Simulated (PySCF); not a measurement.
# C₇H₁₀Si: NMR shifts and electronic excitations in gas and solvents, part 2 of 2

PySCF 2.14.0. Atoms count from 0. Earlier steps stand in the parts before.

### Step 7. Shielding tensors: wB97X-D/pcSseg-1 in chloroform

The job: settings as JSON, then the geometry in Å.

```
{"job": {"kind": "nmr", "xc": "wB97X-D", "basis": "pcSseg-1", "solvent": "chloroform", "pop": false}, "charge": 0, "multiplicity": 1}
C      2.696077     0.651685    -0.970151
Si     1.856483    -0.630727     0.118969
C      0.003295    -0.324669     0.212605
C     -0.523645     0.613221     1.114314
C     -1.890089     0.884376     1.153515
C     -2.757531     0.217149     0.289159
C     -2.254395    -0.720311    -0.611461
C     -0.886408    -0.987450    -0.646666
H      2.550573     1.660245    -0.552982
H      3.778289     0.464215    -1.047240
H      2.267835     0.639342    -1.984162
H      2.430408    -0.563561     1.500498
H      2.088687    -2.003422    -0.431957
H      0.142739     1.140341     1.804588
H     -2.281240     1.616646     1.864352
H     -3.829754     0.426348     0.320123
H     -2.931376    -1.248396    -1.287745
H     -0.507135    -1.730594    -1.354956
```

Method: GIAO wB97X-D/pcSseg-1 NMR shielding, non-relativistic, IEF-PCM chloroform.

Output:

```text
coarse grid: 15432 points
cycle   1  E = -562.0405192436  dE =  1.215e+00  |g| = 2.968e-01  |ddm| = 3.939e+00
cycle   2  E = -562.0610907503  dE = -2.057e-02  |g| = 1.798e-01  |ddm| = 6.051e-01
cycle   3  E = -562.0690358074  dE = -7.945e-03  |g| = 3.465e-02  |ddm| = 1.605e-01
cycle   4  E = -562.0694037641  dE = -3.680e-04  |g| = 1.012e-02  |ddm| = 7.689e-02
cycle   5  E = -562.0694302341  dE = -2.647e-05  |g| = 2.563e-03  |ddm| = 1.201e-02
cycle   6  E = -562.0694324741  dE = -2.240e-06  |g| = 7.500e-04  |ddm| = 4.974e-03
final grid: 144104 points
cycle   7  E = -562.1243667902  dE = -1.810e-04  |g| = 3.777e-03  |ddm| = 5.286e-02
cycle   8  E = -562.1243701008  dE = -3.311e-06  |g| = 2.162e-03  |ddm| = 8.315e-03
cycle   9  E = -562.1243710775  dE = -9.767e-07  |g| = 5.149e-04  |ddm| = 2.149e-03
cycle  10  E = -562.1243711647  dE = -8.729e-08  |g| = 2.078e-04  |ddm| = 1.099e-03
cycle  11  E = -562.1243711758  dE = -1.109e-08  |g| = 4.965e-05  |ddm| = 2.532e-04
cycle  12  E = -562.1243711769  dE = -1.106e-09  |g| = 1.725e-05  |ddm| = 1.122e-04
cycle  13  E = -562.1243711771  dE = -1.461e-10  |g| = 5.444e-06  |ddm| = 4.050e-05
converged SCF energy = -562.1243711771

GIAO shielding tensors (ppm)
atom      isotropic    diamagn.    paramagn.     s11        s22        s33       span
  0 C      188.213     254.175     -65.962    183.766    184.038    196.835     13.069
  1 Si     385.990     881.803    -495.813    367.037    377.459    413.473     46.435
  2 C       43.857     260.701    -216.845    -53.242     -8.553    193.366    246.609
  3 C       42.044     254.294    -212.250    -77.519     31.392    172.260    249.779
  4 C       49.598     254.599    -205.001    -65.329     37.107    177.015    242.344
  5 C       47.753     255.278    -207.525    -66.287     31.393    178.152    244.440
  6 C       49.588     254.615    -205.027    -65.149     36.981    176.932    242.080
  7 C       41.978     253.766    -211.788    -77.281     32.432    170.781    248.062
  8 H       30.960      31.338      -0.378     26.080     29.495     37.305     11.225
  9 H       31.024      27.189       3.835     26.801     27.120     39.152     12.351
 10 H       31.029      31.337      -0.308     26.338     29.555     37.195     10.857
 11 H       26.774      29.741      -2.967     23.431     25.485     31.408      7.976
 12 H       26.815      29.787      -2.972     23.204     25.753     31.488      8.284
 13 H       23.513      32.970      -9.456     19.625     22.362     28.554      8.929
 14 H       23.724      30.024      -6.300     20.318     24.125     26.730      6.412
 15 H       23.714      28.887      -5.173     20.433     24.289     26.420      5.987
 16 H       23.742      29.844      -6.102     20.362     24.149     26.714      6.351
 17 H       23.508      32.724      -9.216     19.637     22.472     28.414      8.777
```

Wall time 36 s (1 thread of Arm Neoverse V1, shared host); peak memory 1.2 GiB.

This run: δ C3 143.3, C2 141.4, C5 137.5, C4 135.7, H13 7.85, H15 7.65 ppm (means over like atoms).

### Step 8. Excited states and response: B3LYP/def2-SVPD

Settings changed since step 7:

```diff
@@ -1,2 +1,2 @@
-{"job": {"kind": "nmr", "xc": "wB97X-D", "basis": "pcSseg-1", "solvent": "chloroform", "pop": false}, "charge": 0, "multiplicity": 1}
+{"job": {"kind": "uv", "xc": "B3LYP", "basis": "def2-SVPD", "dynamic": true, "nstates": 6, "ntriplets": 0}, "charge": 0, "multiplicity": 1}
 C      2.696077     0.651685    -0.970151
```

Method: TDDFT B3LYP/def2-SVPD, vertical, gas phase, core orbitals frozen in the response.

Output:

```text
coarse grid: 15432 points
cycle   1  E = -561.8619018585  dE =  8.100e-01  |g| = 4.713e-01  |ddm| = 1.432e+01
cycle   2  E = -561.8339644427  dE =  2.794e-02  |g| = 5.693e-01  |ddm| = 3.669e+00
cycle   3  E = -561.9241050847  dE = -9.014e-02  |g| = 4.917e-02  |ddm| = 1.782e+00
cycle   4  E = -561.9242693547  dE = -1.643e-04  |g| = 4.290e-02  |ddm| = 2.793e-01
cycle   5  E = -561.9247880311  dE = -5.187e-04  |g| = 9.026e-03  |ddm| = 1.406e-01
cycle   6  E = -561.9248119183  dE = -2.389e-05  |g| = 1.532e-03  |ddm| = 3.210e-02
cycle   7  E = -561.9248125136  dE = -5.953e-07  |g| = 3.841e-04  |ddm| = 7.129e-03
final grid: 144104 points
cycle   8  E = -562.0174973912  dE = -3.399e-05  |g| = 5.187e-03  |ddm| = 2.366e-01
cycle   9  E = -562.0174937204  dE =  3.671e-06  |g| = 6.387e-03  |ddm| = 4.431e-02
cycle  10  E = -562.0175049937  dE = -1.127e-05  |g| = 3.473e-04  |ddm| = 2.419e-02
cycle  11  E = -562.0175050160  dE = -2.228e-08  |g| = 2.073e-04  |ddm| = 1.832e-03
cycle  12  E = -562.0175050271  dE = -1.108e-08  |g| = 6.754e-05  |ddm| = 7.212e-04
cycle  13  E = -562.0175050284  dE = -1.358e-09  |g| = 1.608e-05  |ddm| = 3.179e-04
cycle  14  E = -562.0175050285  dE = -6.901e-11  |g| = 4.661e-06  |ddm| = 6.949e-05
converged SCF energy = -562.0175050285

Static polarisability (au): isotropic 109.334, principal 79.457 109.028 139.517

Singlet excitations
state   eV       nm        f      main configurations
  1   5.2543    236.0   0.00107   H-1->L 0.54, H->L+1 0.45
  2   5.8375    212.4   0.09087   H->L 0.72, H-1->L+1 0.26
  3   6.4818    191.3   0.00845   H-2->L 0.97
  4   6.6082    187.6   0.31551   H->L+2 0.52, H-1->L+1 0.33, H->L 0.09
  5   6.6240    187.2   0.19024   H->L+1 0.31, H-1->L 0.28, H-1->L+2 0.26
  6   6.6610    186.1   0.00893   H-2->L+1 0.88
```

Wall time 54 s (1 thread of Arm Neoverse V1, shared host); peak memory 0.95 GiB.

The orbitals next to the gap, with their largest atomic shares:

```
orbital     eV                        atoms
 HOMO−3  -8.94  C0 32 %, Si1 26 %, H12 10 %
 HOMO−2  -8.45    C2 27 %, Si1 19 %, C7 8 %
 HOMO−1  -7.17    C7 21 %, C4 21 %, C3 20 %
   HOMO  -7.09    C2 23 %, C5 22 %, C3 11 %
   LUMO  -0.82    C2 21 %, C5 20 %, C3 12 %
 LUMO+1  -0.57    C4 19 %, C7 19 %, C6 17 %
 LUMO+2   0.39   Si1 21 %, C0 11 %, H13 7 %
```

With each of the 6 states as a Gaussian band of 0.4 eV half-width at 1/e, the curve within the window shown has maxima at 187 nm (ε 21,000) L/(mol cm). Beyond the last state computed it falls off for lack of states. The curve at chosen wavelengths:

(nm, ε (L/mol/cm)): (178, 9945), (182, 16686), (185, 20246), (189, 20858), (192, 18391), (196, 13333), (199, 9788), (203, 6587), (206, 5316), (210, 4496), (213, 4092), (217, 3473), (220, 2903), (224, 2097), (227, 1543), (231, 951), (234, 632), (238, 349), (241, 219), (245, 117), (248, 73), (252, 40), (255, 26), (259, 15), (262, 10), (266, 5)

Ground-state properties from the same run:

```
           property  computed
  dipole moment (D)      0.79
polarisability (Å³)     16.20
 HOMO–LUMO gap (eV)      6.27
      −ε(HOMO) (eV)      7.09
C6 with itself (au)      4242
```

### Step 9. Excited states and response: B3LYP/def2-SVPD in acetone

Settings changed since step 8:

```diff
@@ -1,2 +1,2 @@
-{"job": {"kind": "uv", "xc": "B3LYP", "basis": "def2-SVPD", "dynamic": true, "nstates": 6, "ntriplets": 0}, "charge": 0, "multiplicity": 1}
+{"job": {"kind": "uv", "xc": "B3LYP", "basis": "def2-SVPD", "solvent": "acetone", "nstates": 6, "ntriplets": 0}, "charge": 0, "multiplicity": 1}
 C      2.696077     0.651685    -0.970151
```

Method: TDDFT B3LYP/def2-SVPD, vertical, IEF-PCM acetone (non-equilibrium linear response), core orbitals frozen in the response.

Output:

```text
coarse grid: 15432 points
cycle   1  E = -561.8687385471  dE =  8.037e-01  |g| = 4.598e-01  |ddm| = 1.442e+01
cycle   2  E = -561.8512486445  dE =  1.749e-02  |g| = 5.243e-01  |ddm| = 3.321e+00
cycle   3  E = -561.9281540589  dE = -7.691e-02  |g| = 3.755e-02  |ddm| = 1.525e+00
cycle   4  E = -561.9283133162  dE = -1.593e-04  |g| = 2.911e-02  |ddm| = 1.969e-01
cycle   5  E = -561.9285414043  dE = -2.281e-04  |g| = 7.368e-03  |ddm| = 9.576e-02
cycle   6  E = -561.9285563581  dE = -1.495e-05  |g| = 1.611e-03  |ddm| = 2.286e-02
cycle   7  E = -561.9285570641  dE = -7.060e-07  |g| = 2.458e-04  |ddm| = 6.679e-03
final grid: 144104 points
cycle   8  E = -562.0212116903  dE = -3.476e-05  |g| = 4.995e-03  |ddm| = 2.379e-01
cycle   9  E = -562.0212095933  dE =  2.097e-06  |g| = 5.775e-03  |ddm| = 4.079e-02
cycle  10  E = -562.0212188631  dE = -9.270e-06  |g| = 2.744e-04  |ddm| = 2.078e-02
cycle  11  E = -562.0212188810  dE = -1.789e-08  |g| = 1.213e-04  |ddm| = 1.755e-03
cycle  12  E = -562.0212188843  dE = -3.257e-09  |g| = 5.281e-05  |ddm| = 5.381e-04
cycle  13  E = -562.0212188850  dE = -7.574e-10  |g| = 1.562e-05  |ddm| = 2.050e-04
converged SCF energy = -562.0212188850

Static polarisability (au): isotropic 151.077, principal 110.025 158.526 184.682

Singlet excitations
state   eV       nm        f      main configurations
  1   5.2623    235.6   0.00179   H-1->L 0.55, H->L+1 0.44
  2   5.8088    213.4   0.13870   H->L 0.76, H-1->L+1 0.23
  3   6.4336    192.7   0.01244   H-2->L 0.97
  4   6.5357    189.7   0.82628   H-1->L+1 0.67, H->L 0.18
  5   6.5480    189.3   0.37595   H->L+1 0.49, H-1->L 0.40
  6   6.6190    187.3   0.00303   H-2->L+1 0.97
```

It took 44 s on 1 thread of Arm Neoverse V1, shared host; peak memory 1 GiB.

This run: HOMO -7.08 eV, LUMO -0.80 eV; lowest singlet 5.26 eV.

### Step 10. Excited states and response: B3LYP/def2-SVPD in chloroform

Settings changed since step 9:

```diff
@@ -1,2 +1,2 @@
-{"job": {"kind": "uv", "xc": "B3LYP", "basis": "def2-SVPD", "solvent": "acetone", "nstates": 6, "ntriplets": 0}, "charge": 0, "multiplicity": 1}
+{"job": {"kind": "uv", "xc": "B3LYP", "basis": "def2-SVPD", "solvent": "chloroform", "nstates": 6, "ntriplets": 0}, "charge": 0, "multiplicity": 1}
 C      2.696077     0.651685    -0.970151
```

Level: TDDFT B3LYP/def2-SVPD, vertical, IEF-PCM chloroform (non-equilibrium linear response), core orbitals frozen in the response.

Output:

```text
coarse grid: 15432 points
cycle   1  E = -561.8669656861  dE =  8.054e-01  |g| = 4.626e-01  |ddm| = 1.440e+01
cycle   2  E = -561.8470333859  dE =  1.993e-02  |g| = 5.351e-01  |ddm| = 3.376e+00
cycle   3  E = -561.9270783413  dE = -8.004e-02  |g| = 3.935e-02  |ddm| = 1.579e+00
cycle   4  E = -561.9272277281  dE = -1.494e-04  |g| = 3.193e-02  |ddm| = 2.125e-01
cycle   5  E = -561.9275062028  dE = -2.785e-04  |g| = 7.638e-03  |ddm| = 1.042e-01
cycle   6  E = -561.9275226529  dE = -1.645e-05  |g| = 1.383e-03  |ddm| = 2.408e-02
cycle   7  E = -561.9275231568  dE = -5.039e-07  |g| = 2.924e-04  |ddm| = 6.436e-03
final grid: 144104 points
cycle   8  E = -562.0201865098  dE = -3.456e-05  |g| = 5.053e-03  |ddm| = 2.376e-01
cycle   9  E = -562.0201840475  dE =  2.462e-06  |g| = 5.931e-03  |ddm| = 4.195e-02
cycle  10  E = -562.0201938302  dE = -9.783e-06  |g| = 2.828e-04  |ddm| = 2.180e-02
cycle  11  E = -562.0201938480  dE = -1.787e-08  |g| = 1.370e-04  |ddm| = 1.745e-03
cycle  12  E = -562.0201938522  dE = -4.172e-09  |g| = 6.043e-05  |ddm| = 5.617e-04
cycle  13  E = -562.0201938532  dE = -1.036e-09  |g| = 1.524e-05  |ddm| = 2.389e-04
cycle  14  E = -562.0201938533  dE = -6.128e-11  |g| = 3.599e-06  |ddm| = 6.201e-05
converged SCF energy = -562.0201938533

Static polarisability (au): isotropic 138.719, principal 99.844 143.279 173.034

Singlet excitations
state   eV       nm        f      main configurations
  1   5.2562    235.9   0.00190   H-1->L 0.55, H->L+1 0.44
  2   5.7984    213.8   0.14730   H->L 0.76, H-1->L+1 0.22
  3   6.4459    192.3   0.01236   H-2->L 0.97
  4   6.5027    190.7   0.84399   H-1->L+1 0.67, H->L 0.17
  5   6.5189    190.2   0.39863   H->L+1 0.49, H-1->L 0.40
  6   6.6306    187.0   0.00205   H-2->L+1 0.97
```

It took 46 s on 1 thread of Arm Neoverse V1, shared host; peak memory 1 GiB.

Key values: HOMO -7.07 eV, LUMO -0.79 eV; lowest singlet 5.26 eV.

### Step 11. Run by run: NMR shifts

Shifts (ppm) of some atoms, chosen among heavy atoms and hydrogens apart, means over like atoms, with basis size and wall time:

```
                           run     C3     C2     C5     C4    C0   H14   H11  functions  time
      PBE0/pcSseg-1 in acetone  142.5  141.2  136.8  135.0  -2.9  7.68  4.58        193  28 s
   PBE0/pcSseg-1 in chloroform  142.2  140.9  136.3  134.6  -2.9  7.62  4.60        193  26 s
        PBE0/pcSseg-1 in water  142.6  141.3  136.9  135.1  -2.9  7.70  4.57        193  26 s
   WP04/pcSseg-1 in chloroform  141.4  141.2  135.4  133.8  -1.7  7.26  3.92        193  27 s
wB97X-D/pcSseg-1 in chloroform  143.3  141.4  137.5  135.7  -2.9  7.63  4.57        193  36 s
```

### Step 12. Comparing the runs: electronic excitations

Excitations and ground-state properties, with basis size and wall time:

```
                          run  lowest singlet (eV)  brightest (eV)      f  gap (eV)  α (Å³)  μ (D)  functions  time
              B3LYP/def2-SVPD                 5.25            6.61  0.316      6.27   16.20   0.79        244  54 s
   B3LYP/def2-SVPD in acetone                 5.26            6.54  0.826      6.28   22.39   1.04        244  44 s
B3LYP/def2-SVPD in chloroform                 5.26            6.50  0.844      6.28   20.56   0.97        244  46 s
```

The continuum's effect on the ground state:

```
   solvent      ε  polarisation energy (Eh)  μ (D)
chloroform   4.71                   -0.0029   0.97
   acetone  20.49                   -0.0042   1.04
```

### Step 13. Summary of results

The summary covers parts 1 to 2.

| quantity | value |
| --- | --- |
| point group | C1 |
| rotational constants (main isotopes) | 3.93, 1.01, 0.91 GHz |
| ¹³C shifts against TMS (PBE0/pcSseg-1, acetone, means over atoms taken as alike) | 142.5, 141.2, 136.8, 135.0, -2.9 ppm |
| ¹H shifts against TMS (PBE0/pcSseg-1, acetone, means over atoms taken as alike) | 7.90, 7.69, 7.68, 4.58, 0.39 ppm |
| ²⁹Si shifts against TMS (PBE0/pcSseg-1, acetone) | -33.3 ppm |
| lowest singlet (B3LYP/def2-SVPD) | 5.25 eV (236 nm), f = 0.001 |
| brightest single state of those computed | state 4, 6.61 eV, f = 0.316 |
| range of the shift of C5 (PBE0/pcSseg-1 runs) | 136.3 to 136.9 ppm |
| range of the lowest singlet | 5.25 to 5.26 eV |

The optimisation took 6 steps and gained 0.216 eV; among the close pairs (by a distance rule), Si1–H12 changed most, from 1.454 to 1.497 Å. No frequency check was run at this level, so the end point may be a saddle. NICS(1)zz of -29 ppm above the planar ring from C2 marks a diatropic (aromatic) ring current. The lowest singlet, at 5.25 eV, is HOMO−1→LUMO 0.54, HOMO→LUMO+1 0.45 and is weak; of the 6 states computed, the strongest absorption comes from states 4 to 5 together at 6.61 eV. At one level, PBE0/pcSseg-1: In ppm, C5 moves most: its shift spreads over 0.6 ppm, from 136.3 (PBE0/pcSseg-1 in chloroform) to 136.9 (PBE0/pcSseg-1 in water). Part of that comes from the computed reference. The continuum holds electrostatics alone: no hydrogen bonds to the solvent, and the gas-phase geometry is kept.
